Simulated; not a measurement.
# SiC5: from a guess to a relaxed structure

Aim: relax a trial structure of SiC5 and see where it ends.

Method: DFT PBE, scalar-relativistic, plane waves, PAW.

1 further run of the same task is left out (it didn't finish).

### 1 The system as given

The structure is cubic, space group F-43m (No. 216). Conventional cell: a = 7.083 Å, b = 7.083 Å, c = 7.083 Å, α = 90.00°, β = 90.00°, γ = 90.00°. Around Si (site symmetry -43m) lie 16 C at 2.94 to 3.07 Å. Around C (site symmetry -43m) lie 12 C at 2.94 Å and 4 Si at 3.07 Å. C (site symmetry 3m) has 6 C at 2.50 Å as nearest neighbours.

Structure file:

```cif
data_structure
_symmetry_space_group_name_H-M 'F-43m'
_symmetry_Int_Tables_number 216
_cell_length_a 7.0829
_cell_length_b 7.0829
_cell_length_c 7.0829
_cell_angle_alpha 90.000
_cell_angle_beta 90.000
_cell_angle_gamma 90.000
_cell_volume 355.33
loop_
_atom_site_label
_atom_site_type_symbol
_atom_site_symmetry_multiplicity
_atom_site_Wyckoff_symbol
_atom_site_fract_x
_atom_site_fract_y
_atom_site_fract_z
_atom_site_occupancy
Si1 Si 4 a 0.00000 0.00000 0.00000 1
C1 C 4 d 0.25000 0.25000 0.75000 1
C2 C 16 e 0.62500 0.12500 0.87500 1
```

The cell is invented: species swapped into a database cell of ZrNi5 (F-43m, No. 216), with Si on the Zr sites and C on the Ni sites. Its size is a rough estimate.

### 2 The guess as it stands, on a coarse mesh

input.yaml reads:

```yaml
crystal:
  lattice:
    - [0.0, 3.54145726, 3.54145726]
    - [3.54145726, 0.0, 3.54145726]
    - [3.54145726, 3.54145726, 0.0]
  atoms:
    - { symbol: Si, position: [0.0, 0.0, 0.0] }
    - { symbol: C, position: [0.25, 0.25, 0.25] }
    - { symbol: C, position: [0.125, 0.625, 0.625] }
    - { symbol: C, position: [0.625, 0.625, 0.625] }
    - { symbol: C, position: [0.625, 0.125, 0.625] }
    - { symbol: C, position: [0.625, 0.625, 0.125] }
basis:
  ecutwfc: 420
kpoints:
  mp_grid: { grid: [4, 4, 4] }
hamiltonian:
  xc: pbe
scf:
  occupations: { method: gaussian, width: 0.1 }
  lower_state_search: "off"
output:
  forces: true
  stress: true
  eigenvalues: true
```

On the command line:

```
dft run input.yaml --threads 1 --pin off --max-ram 2560MiB --backend cpu --events-out ev --progress --plain --runs-dir out
```

The log of the run, cut to the lines that bear on the results:

```text
[...]
SCF converged after 6 iterations
Free energy (F): -1862.596535 eV
[...]
E sigma→0 (E₀):  -1862.586086 eV
Entropy (-TS):   -0.020897 eV (-3.483 meV/atom)
Fermi energy:    3.624450 eV
[...]
--- Forces (eV/Å), atoms counted from 1 ---
  atom   1  Si     0.00000000     0.00000000    -0.00000000
  atom   2  C      0.00000000    -0.00000000     0.00000000
  atom   3  C      0.11245474    -0.11245474    -0.11245474
  atom   4  C      0.11245474     0.11245474     0.11245474
  atom   5  C     -0.11245474     0.11245474    -0.11245474
  atom   6  C     -0.11245474    -0.11245474     0.11245474
[...]
--- Stress (GPa, compression-positive) ---
      -24.267589      -0.000000      -0.000000
       -0.000000     -24.267589       0.000000
       -0.000000       0.000000     -24.267589
  P = ⅓ Tr σ = -24.2676 GPa (-242.676 kbar)
--- Band table (eV; the first three rows and the last of 8) ---
  k-point 0: bands = ["-8.9529", "-4.4065", "-3.5945", "-3.5945", "-3.5945", "-1.5118", "-0.2663", "0.3623", "0.3623", "0.3623", "2.3183", "2.3183", "2.9924", "2.9924", "2.9924", "6.7462", "6.7462", "6.7462"]
[...]
```

It took 2.3 s on 1 thread of Intel Xeon at 2.70GHz, shared host; peak memory 0.32 GiB.

From the probe: pressure -24.3 GPa, largest force 0.19 eV/Å, gap on this mesh none (metal). A cheap, loose relaxation comes first.

### 3 Spin check on a coarse mesh

input.yaml reads:

```yaml
crystal:
  lattice:
    - [0.0, 3.54145726, 3.54145726]
    - [3.54145726, 0.0, 3.54145726]
    - [3.54145726, 3.54145726, 0.0]
  atoms:
    - { symbol: Si, position: [0.0, 0.0, 0.0] }
    - { symbol: C, position: [0.25, 0.25, 0.25], spin: 1.0 }
    - { symbol: C, position: [0.125, 0.625, 0.625], spin: 1.0 }
    - { symbol: C, position: [0.625, 0.625, 0.625], spin: 1.0 }
    - { symbol: C, position: [0.625, 0.125, 0.625], spin: 1.0 }
    - { symbol: C, position: [0.625, 0.625, 0.125], spin: 1.0 }
basis:
  ecutwfc: 420
kpoints:
  mp_grid: { grid: [4, 4, 4] }
hamiltonian:
  xc: pbe
scf:
  occupations: { method: gaussian, width: 0.1 }
  lower_state_search: "off"
output:
  forces: true
  stress: true
  eigenvalues: true
  populations: true
magnetization:
  spin_polarized: true
```

On the command line:

```
dft run input.yaml --threads 1 --pin off --max-ram 2560MiB --backend cpu --events-out ev --progress --plain --runs-dir out
```

The log of the run, cut to the lines that bear on the results:

```text
[...]
SCF converged after 27 iterations
Magnetization: -0.0000 μB (12.0000 up, 12.0000 down)
Absolute magnetization: 0.0000 μB (∫|ρ↑−ρ↓|, with the PAW one-centre terms)
Spin contamination: 0.0000 ħ² per cell (⟨S²⟩ above its minimum at these occupations)
[...]
--- Löwdin populations: 6 sites ---
  site symbol       q [e]    m [muB]
     0     Si      3.3896    -0.0000
     1      C      4.0686    -0.0000
     2      C      4.1133     0.0000
     3      C      4.1133     0.0000
     4      C      4.1133     0.0000
     5      C      4.1133     0.0000
  spilling = 0.003693 (of n_electrons = 24.000000)
```

Run time: 11 s. Hardware: 1 thread of Intel Xeon at 2.70GHz, shared host; peak memory 0.34 GiB.

Site by site:

```
atom  Löwdin electrons
 Si1              3.39
  C2              4.07
  C3              4.11
  C4              4.11
  C5              4.11
  C6              4.11
```

The same cell is solved with trial moments on C. The largest site moment that stays is 0.00 μB and the cell's total 0.00 μB. The workflow keeps spin only above 0.25 μB on a site, so the next run goes without spin.

### 4 A loose first relaxation

input.yaml reads:

```yaml
crystal:
  lattice:
    - [0.0, 3.54145726, 3.54145726]
    - [3.54145726, 0.0, 3.54145726]
    - [3.54145726, 3.54145726, 0.0]
  atoms:
    - { symbol: Si, position: [0.0, 0.0, 0.0] }
    - { symbol: C, position: [0.25, 0.25, 0.25] }
    - { symbol: C, position: [0.125, 0.625, 0.625] }
    - { symbol: C, position: [0.625, 0.625, 0.625] }
    - { symbol: C, position: [0.625, 0.125, 0.625] }
    - { symbol: C, position: [0.625, 0.625, 0.125] }
basis:
  ecutwfc: 420
kpoints:
  mp_grid: { grid: [4, 4, 4] }
hamiltonian:
  xc: pbe
scf:
  occupations: { method: gaussian, width: 0.1 }
  lower_state_search: "off"
output:
  forces: true
  stress: true
  eigenvalues: true
relax:
  adjacent_minimum: "off"
  f_tol: 0.04
  max_steps: 70
  cell: { stress_tol: 0.4 }
```

On the command line:

```
dft run input.yaml --threads 1 --pin off --max-ram 2560MiB --backend cpu --events-out ev --progress --plain --runs-dir out
```

The log of the run:

```text
Warning: RAYON_NUM_THREADS=1 ignored (pool sized by the plan → 1); use --threads N
Engine: dft, x86_64-unknown-linux-gnu
Pseudopotentials: kind: paw
Pseudopotential: Si, paw, valence charge 4, recommended cutoff 420 eV (normal), Si.paw
Pseudopotential: C, paw, valence charge 4, recommended cutoff 420 eV (normal), C.paw
Functional definition: PBE
  parameter kappa = 0.804
  parameter beta = 0.06672455060314922
  exchange = pbe_x(kappa = kappa, mu = beta*pi^2/3)
  correlation = pbe_c(beta = beta)
Crystal: 6 atoms, lattice volume = 88.833 Å³
Basis set: ecut = 420 eV, 1807 PW (Γ), exchange–correlation on 72×72×72 points (8 copies of the dense FFT grid, shifted against one another)
Bands: 18, of which v1, the nominal top of the filled ones, is band 12 counted from 1 (11 counted from 0)
Symmetry: 24 space group operations
Space group: F-43m (ITA 216), of the structure as read, at distance tolerance 4.5e-5 Å
k-points: 8 of 64 (time reversal used)
Non-local potential: Si, projectors of the file, l = 0: 2, l = 1: 2, l = 2: 2
Non-local potential: C, projectors of the file, l = 0: 2, l = 1: 2, l = 2: 1
PAW form: soft (Blöchl's): semilocal exchange-correlation on the pseudo side does not see the compensation charge
PAW one-centre angular grid: Si, 110 points (default); XC on 64 Gauss nodes
PAW one-centre angular grid: C, 110 points (default); XC on 64 Gauss nodes
Initial density: superposition of atomic densities (neutral atoms: chi_scale 0, normalization atom), corrected by the library's trained network
Initial wavefunctions: pseudopotential atomic-orbital guess
Functional: x = pbe(κ = 0.804, μ = 0.2195149727645171), c = pbe(β = 0.06672455060314922)
SCF iter   1: F=—  HF=-1862.603048 eV  |F-HF|=—  |Δ(HF+E_count)|=         —  Δρ=3.92e-3  dr2=2.10e-2  ethr=1.77e-3  ⟨swp⟩=5.6  Hψ=629  notcnv=0
preconditioner: auto → Kerker (q_TF=auto, 2.194 Å⁻¹)  [metal: Δε(μ)=0.099 eV  Ē_g=6.356 eV  σ=0.100 eV  W_gap=0.43  n_scr=14 (ndim 8)  ℏωp=19.3 eV  f_vac=0.000  D(μ)=3.99/eV (n_scr^D=26)]
SCF iter   2: F=—  HF=-1862.596737 eV  |F-HF|=—  |Δ(HF+E_count)|=   6.31e-3  Δρ=1.79e-3  dr2=4.31e-3  ethr=8.76e-5  ⟨swp⟩=1.4  Hψ=234  notcnv=0
SCF iter   3: F=—  HF=-1862.596530 eV  |F-HF|=—  |Δ(HF+E_count)|=   2.07e-4  Δρ=3.54e-4  dr2=1.17e-4  ethr=1.80e-5  ⟨swp⟩=2.5  Hψ=211  notcnv=0
SCF iter   4: F=—  HF=-1862.596546 eV  |F-HF|=—  |Δ(HF+E_count)|=   1.66e-5  Δρ=8.19e-5  dr2=3.55e-6  ethr=4.89e-7  ⟨swp⟩=2.1  Hψ=237  notcnv=0
SCF iter   5: F=—  HF=-1862.596535 eV  |F-HF|=—  |Δ(HF+E_count)|=   1.15e-5  Δρ=1.89e-5  dr2=1.77e-7  ethr=1.48e-8  ⟨swp⟩=2.6  Hψ=222  notcnv=0
SCF iter   6: F=-1862.596535 eV  HF=-1862.596535 eV  |F-HF|=2.36e-10  |Δ(HF+E_count)|=   9.76e-8  Δρ=2.88e-6  dr2=6.70e-9  ethr=4.17e-10  ⟨swp⟩=5.4  Hψ=534  notcnv=0
SCF 1 converged in 6 iterations: F = -1862.596535 eV  dr2 = 6.70e-9
relax step   1: F+E_penalty+E_count = -1862.59653494 eV  Δ(F+E_penalty+E_count) = +0.000e0 eV  max|allowed force component| = 1.125e-1 eV/Å  Δτ_max = 0.0000 Å  P = -24.268 GPa  Ω = 88.833 Å³  (6 SCF iters, dr2 threshold 1.00e-7 eV, accepted)
Crystal: 6 atoms, lattice volume = 76.464 Å³
Basis set: ecut = 420 eV, 1459 PW (Γ), exchange–correlation on 72×72×72 points (8 copies of the dense FFT grid, shifted against one another)
Initial density: handed on by an earlier stage of this run
Initial wavefunctions: those handed on with the density
iter 1 solved again at ethr=3.33e-5 eV; its pass at ethr=3.10e-3 eV (dr2=8.00e-3 eV) is discarded
SCF iter   1: F=—  HF=-1864.538610 eV  |F-HF|=—  |Δ(HF+E_count)|=         —  Δρ=3.22e-3  dr2=7.86e-3  ethr=3.33e-5  ⟨swp⟩=1.0  Hψ=1021  notcnv=0
preconditioner: auto → Kerker (q_TF=auto, 2.249 Å⁻¹)  [metal: Δε(μ)=0.004 eV  Ē_g=6.915 eV  σ=0.100 eV  W_gap=0.02  n_scr=14 (ndim 8)  ℏωp=20.8 eV  f_vac=0.000  D(μ)=9.23/eV (n_scr^D=136)]
SCF iter   2: F=—  HF=-1864.538294 eV  |F-HF|=—  |Δ(HF+E_count)|=   3.16e-4  Δρ=1.80e-3  dr2=2.38e-3  ethr=3.27e-5  ⟨swp⟩=1.1  Hψ=147  notcnv=0
SCF iter   3: F=—  HF=-1864.538214 eV  |F-HF|=—  |Δ(HF+E_count)|=   8.01e-5  Δρ=2.79e-4  dr2=6.56e-5  ethr=9.91e-6  ⟨swp⟩=2.4  Hψ=200  notcnv=0
SCF iter   4: F=—  HF=-1864.538216 eV  |F-HF|=—  |Δ(HF+E_count)|=   2.36e-6  Δρ=3.84e-5  dr2=1.23e-6  ethr=2.73e-7  ⟨swp⟩=3.0  Hψ=259  notcnv=0
iter 5 did not close the SCF: its close was put off for the readings that it lacked (scf_convergence_deferred on its scf_iter line)
SCF iter   5: F=-1864.538216 eV  HF=-1864.538216 eV  |F-HF|=1.82e-8  |Δ(HF+E_count)|=   1.30e-7  Δρ=7.20e-6  dr2=5.81e-8  ethr=5.11e-9  ⟨swp⟩=2.2  Hψ=218  notcnv=0
SCF iter   6: F=-1864.538216 eV  HF=-1864.538216 eV  |F-HF|=1.93e-10  |Δ(HF+E_count)|=   1.79e-9  Δρ=8.72e-7  dr2=4.20e-10  ethr=2.42e-10  ⟨swp⟩=2.0  Hψ=468  notcnv=0
SCF 2 converged in 6 iterations: F = -1864.538216 eV  dr2 = 4.20e-10
relax step   2: F+E_penalty+E_count = -1864.53821630 eV  Δ(F+E_penalty+E_count) = -1.942e0 eV  max|allowed force component| = 2.826e-1 eV/Å  Δτ_max = 0.0107 Å  P = -25.453 GPa  Ω = 76.464 Å³  energy of the carried Pulay correction = +1.847e-2 eV  (6 SCF iters, dr2 threshold 6.00e-7 eV, accepted)
Crystal: 6 atoms, lattice volume = 65.190 Å³
Basis set: ecut = 420 eV, 1243 PW (Γ), exchange–correlation on 72×72×72 points (8 copies of the dense FFT grid, shifted against one another)
iter 1 solved again at ethr=2.31e-4 eV; its pass at ethr=3.10e-3 eV (dr2=5.55e-2 eV) is discarded
SCF iter   1: F=—  HF=-1866.490839 eV  |F-HF|=—  |Δ(HF+E_count)|=         —  Δρ=1.15e-2  dr2=5.50e-2  ethr=2.31e-4  ⟨swp⟩=1.0  Hψ=1015  notcnv=0
preconditioner: auto → Kerker (q_TF=auto, 2.310 Å⁻¹)  [metal: Δε(μ)=0.053 eV  Ē_g=7.613 eV  σ=0.100 eV  W_gap=0.28  n_scr=14 (ndim 8)  ℏωp=22.5 eV  f_vac=0.000  D(μ)=6.41/eV (n_scr^D=64)]
SCF iter   2: F=—  HF=-1866.482956 eV  |F-HF|=—  |Δ(HF+E_count)|=   7.88e-3  Δρ=5.42e-3  dr2=1.20e-2  ethr=2.29e-4  ⟨swp⟩=1.0  Hψ=144  notcnv=0
SCF iter   3: F=—  HF=-1866.481186 eV  |F-HF|=—  |Δ(HF+E_count)|=   1.77e-3  Δρ=5.63e-4  dr2=1.84e-4  ethr=5.02e-5  ⟨swp⟩=2.8  Hψ=231  notcnv=0
SCF iter   4: F=—  HF=-1866.481208 eV  |F-HF|=—  |Δ(HF+E_count)|=   2.26e-5  Δρ=6.70e-5  dr2=3.51e-6  ethr=7.65e-7  ⟨swp⟩=2.1  Hψ=239  notcnv=0
iter 5 did not close the SCF: its close was put off for the readings that it lacked (scf_convergence_deferred on its scf_iter line)
SCF iter   5: F=-1866.481208 eV  HF=-1866.481208 eV  |F-HF|=3.12e-9  |Δ(HF+E_count)|=   3.06e-7  Δρ=1.76e-5  dr2=1.88e-7  ethr=1.46e-8  ⟨swp⟩=2.9  Hψ=262  notcnv=0
SCF iter   6: F=-1866.481209 eV  HF=-1866.481209 eV  |F-HF|=2.78e-9  |Δ(HF+E_count)|=   3.83e-8  Δρ=2.71e-6  dr2=6.92e-9  ethr=7.84e-10  ⟨swp⟩=2.2  Hψ=523  notcnv=0
SCF 3 converged in 6 iterations: F = -1866.481209 eV  dr2 = 6.92e-9
relax step   3: F+E_penalty+E_count = -1866.48120850 eV  Δ(F+E_penalty+E_count) = -1.943e0 eV  max|allowed force component| = 1.019e0 eV/Å  Δτ_max = 0.0538 Å  P = -21.473 GPa  Ω = 65.190 Å³  energy of the carried Pulay correction = +3.789e-2 eV  (6 SCF iters, dr2 threshold 6.00e-7 eV, accepted)
[... 10 lines left out ...]
relax step   4: F+E_penalty+E_count = -1868.86497370 eV  Δ(F+E_penalty+E_count) = -2.384e0 eV  max|allowed force component| = 1.693e0 eV/Å  Δτ_max = 0.1464 Å  P = -7.934 GPa  Ω = 55.116 Å³  energy of the carried Pulay correction = +5.783e-2 eV  (6 SCF iters, dr2 threshold 6.00e-7 eV, accepted)
[... 10 lines left out ...]
relax step   5: F+E_penalty+E_count = -1869.97146982 eV  Δ(F+E_penalty+E_count) = -1.106e0 eV  max|allowed force component| = 8.827e-1 eV/Å  Δτ_max = 0.1948 Å  P = +22.887 GPa  Ω = 49.245 Å³  energy of the carried Pulay correction = +7.076e-2 eV  (6 SCF iters, dr2 threshold 6.00e-7 eV, accepted)
[... 10 lines left out ...]
relax step   6: F+E_penalty+E_count = -1870.17982052 eV  Δ(F+E_penalty+E_count) = -2.084e-1 eV  max|allowed force component| = 1.095e0 eV/Å  Δτ_max = 0.0564 Å  P = -0.326 GPa  Ω = 54.187 Å³  energy of the carried Pulay correction = +5.980e-2 eV  (7 SCF iters, dr2 threshold 6.00e-7 eV, accepted)
[... 11 lines left out ...]
relax step   7: F+E_penalty+E_count = -1870.44107587 eV  Δ(F+E_penalty+E_count) = -2.613e-1 eV  max|allowed force component| = 7.443e-2 eV/Å  Δτ_max = 0.0833 Å  P = +0.555 GPa  Ω = 57.953 Å³  energy of the carried Pulay correction = +5.194e-2 eV  (7 SCF iters, dr2 threshold 6.00e-7 eV, accepted)
[... 11 lines left out ...]
relax step   8: F+E_penalty+E_count = -1870.44164202 eV  Δ(F+E_penalty+E_count) = -5.662e-4 eV  max|allowed force component| = 6.300e-3 eV/Å  Δτ_max = 0.0024 Å  P = +0.066 GPa  Ω = 58.038 Å³  energy of the carried Pulay correction = +5.177e-2 eV  (6 SCF iters, dr2 threshold 6.00e-7 eV, accepted)
Basis set: ecut = 420 eV, 1139 PW (Γ), exchange–correlation on 60×60×60 points (8 copies of the dense FFT grid, shifted against one another)
Initial wavefunctions: pseudopotential atomic-orbital guess (no wavefunctions were taken with the density)
iter 1 solved again at ethr=2.70e-7 eV; its pass at ethr=3.10e-3 eV (dr2=6.47e-5 eV) is discarded
SCF iter   1: F=—  HF=-1870.425756 eV  |F-HF|=—  |Δ(HF+E_count)|=         —  Δρ=6.81e-4  dr2=3.76e-5  ethr=2.70e-7  ⟨swp⟩=3.0  Hψ=1156  notcnv=0
preconditioner: auto → Kerker (q_TF=auto, 2.355 Å⁻¹)  [metal: Δε(μ)=0.094 eV  Ē_g=9.242 eV  σ=0.100 eV  W_gap=0.49  n_scr=14 (ndim 8)  ℏωp=23.9 eV  f_vac=0.000  D(μ)=4.75/eV (n_scr^D=58)]
SCF iter   2: F=—  HF=-1870.425838 eV  |F-HF|=—  |Δ(HF+E_count)|=   8.28e-5  Δρ=3.64e-4  dr2=1.02e-5  ethr=1.57e-7  ⟨swp⟩=2.0  Hψ=230  notcnv=0
SCF iter   3: F=—  HF=-1870.425873 eV  |F-HF|=—  |Δ(HF+E_count)|=   3.41e-5  Δρ=1.48e-5  dr2=4.89e-8  ethr=4.25e-8  ⟨swp⟩=2.0  Hψ=235  notcnv=0
SCF iter   4: F=—  HF=-1870.425872 eV  |F-HF|=—  |Δ(HF+E_count)|=   2.62e-7  Δρ=1.92e-6  dr2=2.50e-9  ethr=2.04e-10  ⟨swp⟩=2.1  Hψ=236  notcnv=0
iter 5 did not close the SCF: its close was put off for the readings that it lacked (scf_convergence_deferred on its scf_iter line)
SCF iter   5: F=-1870.425872 eV  HF=-1870.425872 eV  |F-HF|=1.45e-10  |Δ(HF+E_count)|=  1.13e-10  Δρ=5.51e-7  dr2=2.78e-10  ethr=1.04e-11  ⟨swp⟩=2.4  Hψ=239  notcnv=0
SCF iter   6: F=-1870.425872 eV  HF=-1870.425872 eV  |F-HF|=1.36e-12  |Δ(HF+E_count)|=  1.36e-12  Δρ=9.27e-8  dr2=9.08e-12  ethr=1.16e-12  ⟨swp⟩=2.0  Hψ=384  notcnv=0
SCF 9 converged in 6 iterations: F = -1870.425872 eV  dr2 = 9.08e-12
relax step   9: F+E_penalty+E_count = -1870.42587226 eV  Δ(F+E_penalty+E_count) = +1.577e-2 eV  max|allowed force component| = 4.958e-3 eV/Å  Δτ_max = 0.0000 Å  P = -0.262 GPa  Ω = 58.038 Å³  stress off target by 2.62e-1 GPa  SCF on the basis re-selected at this cell (its energy is not comparable with the rows above)  (6 SCF iters)
basis re-selected at this cell: Δ(F+E_penalty+E_count) = +1.577e-2 eV, ΔP = -0.328 GPa vs the last step (what re-selecting the basis moved, of the pressure what is left beyond the Pulay correction that the steps carried, after the strain that the cell walked since its last selection, with what the two solves' SCF thresholds leave and, on support functions, any second-order correction that the steps lacked; it is no measure of the basis error at this ecutwfc). The dense FFT grid was sized anew with the basis: this SCF ran on 30×30×30 points, the steps before it on 36×36×36, so part of this shift can come from that change (see relax.cell in the input reference). This SCF's stress stands 2.62e-1 GPa from its target on what of the cell is left free (relax.cell.stress_tol is 4.00e-1 GPa) and its largest allowed force component is 4.96e-3 eV/Å (relax.f_tol is 4.00e-2 eV/Å): within both
SCF converged after 6 iterations
Free energy (F): -1870.425872 eV
Harris-Foulkes:  -1870.425872 eV  (|F-HF|=1.36e-12)
Internal energy: -1870.402144 eV  (E = F + TS)
E sigma→0 (E₀):  -1870.414008 eV
Entropy (-TS):   -0.023728 eV (-3.955 meV/atom)
Fermi energy:    7.494408 eV
--- Per-component energies (eV) ---
  E_band       = 23.922125
  E_kinetic    = 452.273263
  E_local      = -521.784594  (includes V_loc(G=0)·N_el)
  E_nonlocal   = 165.176082
  E_hartree    = 144.338446
  E_xc         = -287.585873
  E_vxc        = -333.834227  (∫ρ·V_xc dr)
  E_paw        = -1001.265707  (= ΣΔE_a)
  E_vpaw       = -26.585299  (= ΣTr[D̂ρ^β])
  E_aug_tail   = 0.000026  (compensation charges beyond the density's cutoff)
  E_ewald      = -821.553787
  E_smearing   = -0.023728  (= −TS)
  E_closure    = -0.000000  (closes the sum)
  Σ components = -1870.425872   (vs F -1870.425872, Δ=0.00e0)
--- Forces (eV/Å), atoms counted from 1 ---
  atom   1  Si    -0.00000000     0.00000000     0.00000000
  atom   2  C     -0.00000000     0.00000000     0.00000000
  atom   3  C     -0.00495827     0.00495827     0.00495827
  atom   4  C     -0.00495827    -0.00495827    -0.00495827
  atom   5  C      0.00495827    -0.00495827     0.00495827
  atom   6  C      0.00495827     0.00495827    -0.00495827
  max |Σ_I F_I| component: 2.06e-16 eV/Å
--- Stress (GPa, compression-positive) ---
       -0.261593      -0.000000       0.000000
       -0.000000      -0.261593      -0.000000
        0.000000      -0.000000      -0.261593
  P = ⅓ Tr σ = -0.2616 GPa (-2.616 kbar)
--- Band table (eV; the first three rows and the last of 8) ---
  k-point 0: bands = ["-12.9200", "-3.5827", "-1.4049", "-1.4049", "-1.4049", "2.6865", "4.3881", "4.3881", "4.3881", "5.2773", "5.2773", "5.8997", "6.5812", "6.5812", "6.5812", "12.7592", "12.7592", "12.7592"]
  k-point 1: bands = ["-12.8048", "-4.2879", "-1.5194", "-1.5194", "-0.7985", "1.5394", "3.8314", "3.8314", "4.1180", "5.4520", "5.4520", "7.3107", "8.1733", "8.2612", "8.2612", "11.8847", "11.8847", "11.9363"]
  k-point 2: bands = ["-12.6825", "-4.8141", "-1.6177", "-1.6177", "-0.3072", "0.4797", "3.1952", "3.1952", "5.8408", "6.1451", "6.7921", "6.7921", "9.2490", "9.2490", "9.2682", "10.3056", "10.3056", "12.8304"]
  k-point 7: bands = ["-12.6112", "-3.6635", "-3.4826", "-2.8639", "-0.5207", "2.3797", "3.7752", "3.8004", "5.6957", "6.3434", "6.8963", "7.2313", "7.5306", "9.0496", "9.1973", "11.3582", "12.5723", "12.6038"]
--- Relaxed structure (8 steps of the walk, 8 accepted, 1 SCFs on fresh bases) ---
  F+E_penalty+E_count = -1870.42587226 eV   max|allowed force component| = 4.958e-3 eV/Å   (the final SCF, on the basis selected at the relaxed cell)
  cell:  # Å, volume = 58.0385 Å³
    - [5.068065015923426e-34, 3.072995982276028, 3.0729959822760287]
    - [3.0729959822760287, 8.72808683643752e-34, 3.0729959822760287]
    - [3.0729959822760287, 3.072995982276028, -1.3086475951920074e-33]
  atoms:
    - { symbol: Si, position: [-3.0206382993847867e-18, 1.0408956301934045e-18, 1.8981037962350345e-18] }
    - { symbol: C, position: [0.25, 0.25, 0.25] }
    - { symbol: C, position: [0.019763450979358, 0.6600788496735475, 0.6600788496735475] }
    - { symbol: C, position: [0.6600788496735475, 0.6600788496735475, 0.6600788496735475] }
    - { symbol: C, position: [0.6600788496735475, 0.019763450979357944, 0.6600788496735475] }
    - { symbol: C, position: [0.6600788496735475, 0.6600788496735475, 0.019763450979358055] }
```

It took 19 s on 1 thread of Intel Xeon at 2.70GHz, shared host; peak memory 0.36 GiB.

Relaxation path:

| step | E - E(step 1) (eV/cell) | largest force component (eV/Å) | pressure (GPa) | volume (Å³) |
| --- | --- | --- | --- | --- |
| 1 | 0.0000 | 0.1125 | -24.27 | 88.83 |
| 2 | -1.9417 | 0.2826 | -25.45 | 76.46 |
| 3 | -3.8847 | 1.0193 | -21.47 | 65.19 |
| 4 | -6.2684 | 1.6930 | -7.93 | 55.12 |
| 5 | -7.3749 | 0.8827 | 22.89 | 49.25 |
| 6 | -7.5833 | 1.0950 | -0.33 | 54.19 |
| 7 | -7.8445 | 0.0744 | 0.56 | 57.95 |
| 8 | -7.8451 | 0.0063 | 0.07 | 58.04 |
| 9 | -7.8293 | 0.0050 | -0.26 | 58.04 |

Step 1 is the start. Step 9 repeats the geometry before it on a plane-wave basis chosen anew for that cell, so its energy need not be comparable with the rows above.

Lengths and angles in the start's conventional setting:

|  | before | after | change |
| --- | --- | --- | --- |
| a (Å) | 7.083 | 6.146 | -13.2 % |
| b (Å) | 7.083 | 6.146 | -13.2 % |
| c (Å) | 7.083 | 6.146 | -13.2 % |
| volume (Å³/atom) | 14.81 | 9.67 | -34.7 % |
| shortest distance (Å) | 2.504 | 1.563 | -37.6 % |
| space group (0.01 Å) | F-43m | F-43m | same |

The run keeps the 24 symmetry operations of the start, so it could not have lowered the symmetry.

(Part 1 of 2 ends here.)
